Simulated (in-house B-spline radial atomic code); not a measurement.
# Cl²⁺: density, ELF and screening along the radius

Aim: the shell structure of Cl²⁺ in the radial density, the electron localisation function and the screened nuclear charge, under several settings.

Code: in-house B-spline radial atomic code version 1.

## Step 1: The system

- element: chlorine (Z = 17)
- charge: +2
- electrons: 15
- configuration: [He] 2s2 2p5 3s2 3p3 4d1
- nucleus: point (non-relativistic runs) or finite (X2C runs)

Outer shells as boxes (Hund's rule):

[He] 2s2 2p5 3s2 3p3 4d1
```
[He] core
2s [↑↓]
2p [↑↓][↑↓][↑ ]
3s [↑↓]
3p [↑ ][↑ ][↑ ]
4d [↑ ][  ][  ][  ][  ]
```

Where spins are not typed, each open shell is filled with up spins first.

## Step 2: r2SCAN, non-rel., [He] 2s2 2p5 3s2 3p3 4d1

The run's settings:

```ini
Z = 17
electrons = 15.0
configuration = [He] 2s2 2p5 3s2 3p3 4d1
hamiltonian = nr
method = r2scan
spin_polarised = True
```

Launch:

```bash
python run_scf.py task.json out
```

task.json lists these runs, among others, and the program works through them in turn.

From the run's result record (rounded, not every field):

```text
status: converged
scf [iteration, energy, orbital gradient]:
  - [1, -450.289545722, 0.0358]
  - [2, -450.29303077, 0.00174]
  - [3, -450.293043763, 0.000923]
  - [4, -450.293047181, 0.000495]
  - [5, -450.293048536, 6.41e-05]
  - [6, -450.293048557, 7.52e-06]
  - [7, -450.293048558, 1.36e-06]
  - [8, -450.293048558, 2.04e-07]
  - [9, -450.293048558, 1.23e-08]
energy [hartree]: {"total": -450.293048558, "kinetic": 449.833623406, "nuclear": -1045.12723738, "coulomb": 171.016742872, "xc": -26.0161774589}
orbitals [hartree, bohr; first row names the columns]:
  - ["name", "occ", "eps", "<r>", "<r^2>", "<1/r>", "r_max", "density_at_nucleus", "spin_orbit_zeta"]
  - ["1s up", 1.0, -104.24025, 0.091417, 0.011234, 16.549, 0.059935, 1482.4, "-"]
  - ["1s down", 1.0, -104.08959, 0.091286, 0.011198, 16.566, 0.059904, 1485.3, "-"]
  - ["2s up", 1.0, -11.78103, 0.43412, 0.22328, 3.3886, 0.35777, 123.04, "-"]
  - ["2s down", 1.0, -11.571309, 0.43585, 0.22478, 3.3647, 0.35914, 120.79, "-"]
  - ["2p up", 3.0, -9.6349091, 0.39231, 0.1905, 3.297, 0.29561, "-", 0.043625]
  - ["2p down", 2.0, -9.3641397, 0.39528, 0.19325, 3.2738, 0.2981, "-", 0.042929]
  - ["3s up", 1.0, -2.2152451, 1.3318, 2.0241, 1.0399, 1.1755, 16.355, "-"]
  - ["3s down", 1.0, -1.9721784, 1.3616, 2.1229, 1.0162, 1.1861, 15.512, "-"]
  - ["3p up", 3.0, -1.6696395, 1.4177, 2.3255, 0.95239, 1.228, "-", 0.0050367]
  - ["4d up", 1.0, -0.32000958, 4.9689, 27.734, 0.25842, 4.6071, "-", 3.4269e-05]
sum_r [bohr^k]: {"-1": 61.47807, "1": 14.93547, "2": 40.28627}
density_at_nucleus [bohr^-3]: 3243.411
spin_density_at_nucleus [bohr^-3]: 0.231958
mass_velocity [hartree]: -6.006594
darwin [hartree]: 4.612128
radius_at_0.001 [bohr]: 4.635
radius_enclosing_fraction [bohr]: {"0.5": 0.5091, "0.9": 2.036, "0.99": 6.664}
slater [hartree]:
  F0(2p up,2p up): 2.3334
  F2(2p up,2p up): 1.0915
  F0(2p up,2p down): 2.3242
  F2(2p up,2p down): 1.0866
  F0(2p up,4d up): 0.25716
  F2(2p up,4d up): 0.017293
  G1(2p up,4d up): 0.012248
  G3(2p up,4d up): 0.0069566
  F0(2p down,2p down): 2.3151
  F2(2p down,2p down): 1.0818
  F0(2p down,4d up): 0.25713
  F2(2p down,4d up): 0.017469
  F0(4d up,4d up): 0.18072
  F2(4d up,4d up): 0.097436
  F4(4d up,4d up): 0.066618
```

It took 0.11 s on 1 thread, shared host.

radius_at_0.001 is where the density falls to 0.001 electrons per bohr³. Meta-GGA runs start from a PBE run whose iterations are not counted.

The record's radial tables, every 2nd point:

```csv
r (bohr),4πr²n (1/bohr),ELF,screened charge r·V (e),reduced gradient s,4πr²(n↑−n↓)
0.0137,4.803,0.9998,16.17,0.4325,0.001371
0.0205,8.542,0.9996,15.78,0.4659,0.005205
0.0309,13.66,0.9988,15.22,0.5210,0.02094
0.0465,18.36,0.9949,14.47,0.6115,0.08070
0.0700,19.35,0.9574,13.52,0.7552,0.2810
0.105,15.50,0.5889,12.36,0.8881,0.8179
0.158,12.51,0.2162,10.94,0.5829,1.873
0.238,15.93,0.5928,9.231,0.3055,2.957
0.359,17.01,0.8505,7.432,0.5390,2.612
0.540,8.826,0.5806,5.925,1.011,1.143
0.812,3.893,0.1159,4.649,0.5655,1.500
1.22,4.542,0.8544,3.465,0.4869,2.628
1.84,2.106,0.8346,2.722,1.336,1.307
2.77,0.2736,0.009991,2.409,2.727,0.2032
4.16,0.2579,0.06646,2.176,0.3936,0.2571
6.26,0.1579,0.07212,2.029,2.092,0.1579
9.42,0.01111,0.003881,2.001,9.357,0.01111
14.2,0.00004,0.00000,2.000,87.94,0.00004
```

## Step 3: r2SCAN, non-rel., [Ne] 3s1 3p3 4s1

The run's settings:

```ini
Z = 17
electrons = 15.0
configuration = [Ne] 3s1 3p3 4s1
hamiltonian = nr
method = r2scan
spin_polarised = True
```

Results of the run:

```text
status: converged
scf [iteration, energy, orbital gradient]:
  - [1, -457.693767144, 0.0344]
  - [2, -457.696257233, 0.00183]
  - [3, -457.696272532, 0.00101]
  - [4, -457.696276573, 0.000562]
  - [5, -457.696278376, 0.000109]
  - [6, -457.696278443, 2.15e-05]
  - [7, -457.696278446, 5.2e-06]
  - [8, -457.696278446, 2.54e-07]
  - [9, -457.696278446, 3.09e-08]
energy [hartree]: {"total": -457.696278446, "kinetic": 457.254995012, "nuclear": -1070.70355765, "coulomb": 183.062895264, "xc": -27.310611069}
orbitals [hartree, bohr; first row names the columns]:
  - ["name", "occ", "eps", "<r>"]
  - ["1s up", 1.0, -102.64347, 0.091425]
  - ["1s down", 1.0, -102.59568, 0.091405]
  - ["2s up", 1.0, -10.765953, 0.44392]
  - ["2s down", 1.0, -10.735669, 0.44418]
  - ["2p up", 3.0, -8.5191914, 0.4059]
  - ["2p down", 3.0, -8.4636723, 0.40569]
  - ["3s up", 1.0, -2.0070881, 1.3965]
  - ["3p up", 3.0, -1.4780006, 1.5154]
  - ["4s up", 1.0, -0.57191216, 3.5181]
sum_r [bohr^k]: {"-1": 62.98256, "1": 12.9665, "2": 25.77801}
```

Run time: 0.1 s. Hardware: 1 thread, shared host.

Fields along the radius, from the same record (one point in 4):

```csv
r (bohr),4πr²n (1/bohr),ELF,screened charge r·V (e),reduced gradient s,4πr²(n↑−n↓)
0.0125,4.130,0.9997,16.22,0.4276,0.02268
0.0275,12.04,0.9989,15.36,0.5026,0.06557
0.0604,19.57,0.9782,13.79,0.6914,0.1153
0.133,13.66,0.2835,11.36,0.7485,0.3190
0.292,19.09,0.7864,7.936,0.3695,0.8088
0.642,6.398,0.3755,4.994,1.152,0.2213
1.41,3.210,0.8462,3.026,0.6782,3.179
3.10,0.5128,0.2953,2.154,1.075,0.5128
6.82,0.01186,0.9974,2.001,10.48,0.01186
```

## Step 4: Results

| run | total energy (hartree) | highest level (eV) | radius holding 50 / 90 / 99 % (bohr) | radius at n = 0.001 (bohr) | ELF minima on the full grid (bohr) |
| --- | --- | --- | --- | --- | --- |
| r2SCAN, non-rel., [He] 2s2 2p5 3s2 3p3 4d1 | -450.2930 | -8.708 | 0.509 / 2.04 / 6.66 | 4.63 | 0.16, 0.81, 2.8 |
| r2SCAN, non-rel., [Ne] 3s1 3p3 4s1 | -457.6963 | -15.563 | 0.467 / 2.07 / 4.69 | 4.37 | 0.16, 0.78, 2.5 |

In the first run ELF has 3 minima on the grid, which mark the borders between shells. On the record's full grid the screened charge (r times the electrostatic potential) falls from 16.9 near the nucleus to 2.00 at 17 bohr; far out it tends to the net charge, 2. The radius that holds 99 % of the electrons runs from 4.69 bohr (r2SCAN, non-rel., [Ne] 3s1 3p3 4s1) to 6.66 bohr (r2SCAN, non-rel., [He] 2s2 2p5 3s2 3p3 4d1). The grid is coarse (about 23 % a step), so the places of minima are rough.
